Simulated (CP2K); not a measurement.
# CH4MoO2S2 (SMILES C[O][Mo]([OH])(=[S])=[S]) at GFN2-xTB

What is the energy change on altering one bond length of CH4MoO2S2 at GFN2-xTB? 

Program for the calculation: CP2K 2026.2.

3 further runs of the same task are left out: 1 that didn't finish, 2 set aside as unsound or not needed.

### Step 1. Starting point

CH4MoO2S2 has 10 atoms, charge 0, and is taken as a singlet. SMILES: `C[O][Mo]([OH])(=[S])=[S]`. The shape comes from a force field and isn't a relaxed structure. This is one conformer, not always the lowest.

Bond lengths: C1–O2 1.462 Å, O2–Mo3 2.031 Å, Mo3–O4 2.124 Å, Mo3–S5 2.027 Å, Mo3–S6 2.075 Å, C1–H7 1.069 Å, C1–H8 1.125 Å, C1–H9 1.129 Å, O4–H10 0.987 Å. Some angles: C1–O2–Mo3 105.9°, O2–Mo3–O4 109.9°, O2–Mo3–S5 110.5°, O2–Mo3–S6 109.6°, O4–Mo3–S5 109.8°, O4–Mo3–S6 106.9°, S5–Mo3–S6 110.0°, O2–C1–H7 107.9°, O2–C1–H8 106.5°, O2–C1–H9 105.7°.

### Step 2. The energy at GFN2-xTB

job.inp reads:

```
&GLOBAL
  PROJECT_NAME job
  RUN_TYPE ENERGY
  PRINT_LEVEL MEDIUM
&END GLOBAL

&FORCE_EVAL
  METHOD QS
  &DFT
    CHARGE 0
    MULTIPLICITY 1
    &QS
      METHOD XTB
      EPS_DEFAULT 1.0E-10
      &XTB
        GFN_TYPE TBLITE
        &TBLITE
          METHOD GFN2
        &END TBLITE
        CHECK_ATOMIC_CHARGES F
      &END XTB
    &END QS
    &POISSON
      PERIODIC NONE
      POISSON_SOLVER ANALYTIC
    &END POISSON
    &SCF
      SCF_GUESS ATOMIC
      EPS_SCF 1.0E-06
      MAX_SCF 150
      ADDED_MOS 2
      &DIAGONALIZATION
        ALGORITHM STANDARD
      &END DIAGONALIZATION
      &MIXING
        METHOD DIRECT_P_MIXING
        ALPHA 0.4
      &END MIXING
      &SMEAR ON
        METHOD FERMI_DIRAC
        ELECTRONIC_TEMPERATURE [K] 300
      &END SMEAR
    &END SCF
    &PRINT
      &MOMENTS
        PERIODIC F
        REFERENCE COM
        MAX_MOMENT 1
      &END MOMENTS
      &MO ON
        ENERGIES T
        OCCUPATION_NUMBERS T
        NDIGITS 6
        &EACH
          QS_SCF 0
        &END EACH
        ADD_LAST NUMERIC
      &END MO
      &HIRSHFELD OFF
      &END HIRSHFELD
    &END PRINT
  &END DFT
  &SUBSYS
    &CELL
      ABC [angstrom] 15.2 17 15.8
      PERIODIC NONE
    &END CELL
    &COORD
      C      0.074100    -1.597400     0.241900
      O     -1.124100    -0.764500     0.158800
      Mo    -0.465800     1.156500     0.138600
      O      1.400500     1.270700    -0.868100
      S     -1.815700     2.360400    -0.776500
      S     -0.143200     1.802200     2.084200
      H     -0.235900    -2.598400     0.454700
      H      0.600200    -1.498100    -0.747000
      H      0.692800    -1.158600     1.077600
      H      1.100200     0.976100    -1.761300
    &END COORD
    &TOPOLOGY
      &CENTER_COORDINATES
      &END CENTER_COORDINATES
    &END TOPOLOGY
  &END SUBSYS
&END FORCE_EVAL
```

Command:

```
$ OMP_NUM_THREADS=1 cp2k.psmp -i job.inp -o job.out
```

The program printed:

```text
CP2K| version string:                                       CP2K version 2026.2
[...]
 GLOBAL| Method name                                                        CP2K
[...]
 GLOBAL| Run type                                                         ENERGY
[...]
                             - Atoms:                                         10
[...]
                             - Spherical basis functions:                     43
[...]
 Number of electrons:                                                         38
[...]
  *** SCF run converged in    28 steps ***
[...]
  Fermi energy:                                                -0.36721646361943
[...]
 TB_DIPOLE| Moment [Debye]          1.55524532      -3.45826289      -1.38036283
 TB_DIPOLE| Derivative [a.u.]       0.00000000       0.00000000       0.00000000
[...]
 ENERGY| Total FORCE_EVAL ( QS ) energy [hartree]            -20.934910340255577
[...]
```

It took 0.32 s on 1 thread of Arm Neoverse V1, shared host.

### Step 3. The distorted shape

qs.inp reads:

```
&GLOBAL
  PROJECT qs
  RUN_TYPE ENERGY
  PRINT_LEVEL MEDIUM
&END
&FORCE_EVAL
  METHOD QUICKSTEP
  &DFT
    CHARGE 0
    MULTIPLICITY 1
    &QS
      METHOD XTB
      EPS_DEFAULT 1.0E-10
      &XTB
        GFN_TYPE TBLITE
        &TBLITE
          METHOD GFN2
        &END
        CHECK_ATOMIC_CHARGES F
      &END
    &END
    # no periodic images
    &POISSON
      PERIODIC NONE
      POISSON_SOLVER ANALYTIC
    &END
    &SCF
      SCF_GUESS ATOMIC
      EPS_SCF 1.0E-06
      MAX_SCF 150
      ADDED_MOS 2
      &DIAGONALIZATION
        ALGORITHM STANDARD
      &END
      &MIXING
        METHOD DIRECT_P_MIXING
        ALPHA 0.4
      &END
      &SMEAR ON
        METHOD FERMI_DIRAC
        ELECTRONIC_TEMPERATURE [K] 300
      &END
    &END
    # extra output
    &PRINT
      &MOMENTS
        PERIODIC F
        REFERENCE COM
        MAX_MOMENT 1
      &END
      &MO ON
        ENERGIES T
        OCCUPATION_NUMBERS T
        NDIGITS 6
        &EACH
          QS_SCF 0
        &END
        ADD_LAST NUMERIC
      &END
      &HIRSHFELD OFF
      &END
    &END
  &END
  &SUBSYS
    # box in angstrom
    &CELL
      ABC [angstrom] 15 17 15.7
      PERIODIC NONE
    &END
    &COORD
      C      0.260744    -1.585979     0.141223
      O     -0.937456    -0.753079     0.058123
      Mo    -0.279156     1.167921     0.037923
      O      1.400500     1.270700    -0.868100
      S     -1.629056     2.371821    -0.877177
      S      0.043444     1.813621     1.983523
      H     -0.049256    -2.586979     0.354023
      H      0.786844    -1.486679    -0.847677
      H      0.879444    -1.147179     0.976923
      H      1.100200     0.976100    -1.761300
    &END
    &TOPOLOGY
      &CENTER_COORDINATES
      &END
    &END
  &END
&END
```

Command:

```
$ OMP_NUM_THREADS=1 cp2k.psmp -i qs.inp > qs.out 2>&1
```

The program printed:

```text
CP2K| version string:                                       CP2K version 2026.2
[...]
 GLOBAL| Method name                                                        CP2K
[...]
 GLOBAL| Run type                                                         ENERGY
[...]
                             - Atoms:                                         10
[...]
                             - Spherical basis functions:                     43
[...]
 Number of electrons:                                                         38
[...]
  *** SCF run converged in    26 steps ***
[...]
  Fermi energy:                                                -0.35147773539425
[...]
 TB_DIPOLE| Moment [Debye]          2.14489963      -3.41548040      -1.78500018
 TB_DIPOLE| Derivative [a.u.]       0.00000000       0.00000000       0.00000000
[...]
 ENERGY| Total FORCE_EVAL ( QS ) energy [hartree]            -20.946234660442318
[...]
```

Wall time 0.32 s (1 thread of Arm Neoverse V1, shared host).

### Step 4. Summary of results

At GFN2-xTB:

| quantity | value |
| --- | --- |
| first shape: total energy | -20.93491 Eh |
| first shape: dipole moment (from atomic charges alone) | 4.04 D |
| first shape: HOMO energy | -11.09 eV |
| first shape: LUMO energy | -9.11 eV |
| first shape: HOMO–LUMO gap | 1.97 eV |
| distorted shape: total energy | -20.94623 Eh |
| distorted shape: dipole moment (from atomic charges alone) | 4.41 D |
| distorted shape: HOMO energy | -10.98 eV |
| distorted shape: LUMO energy | -8.69 eV |
| distorted shape: HOMO–LUMO gap | 2.30 eV |
| energy change with the Mo3–O4 bond shortened from 2.124 to 1.911 Å | -0.308 eV |

What this shows: With the Mo3–O4 bond shortened from 2.124 to 1.911 Å the energy falls by 0.31 eV (29.7 kJ/mol). The first shape isn't relaxed at this level, so the change isn't measured from a minimum. The dipole (first shape) comes from point charges on the atoms alone, without atomic dipoles, so it is partial. The dipole (distorted shape) comes from point charges on the atoms alone, without atomic dipoles, so it is partial.
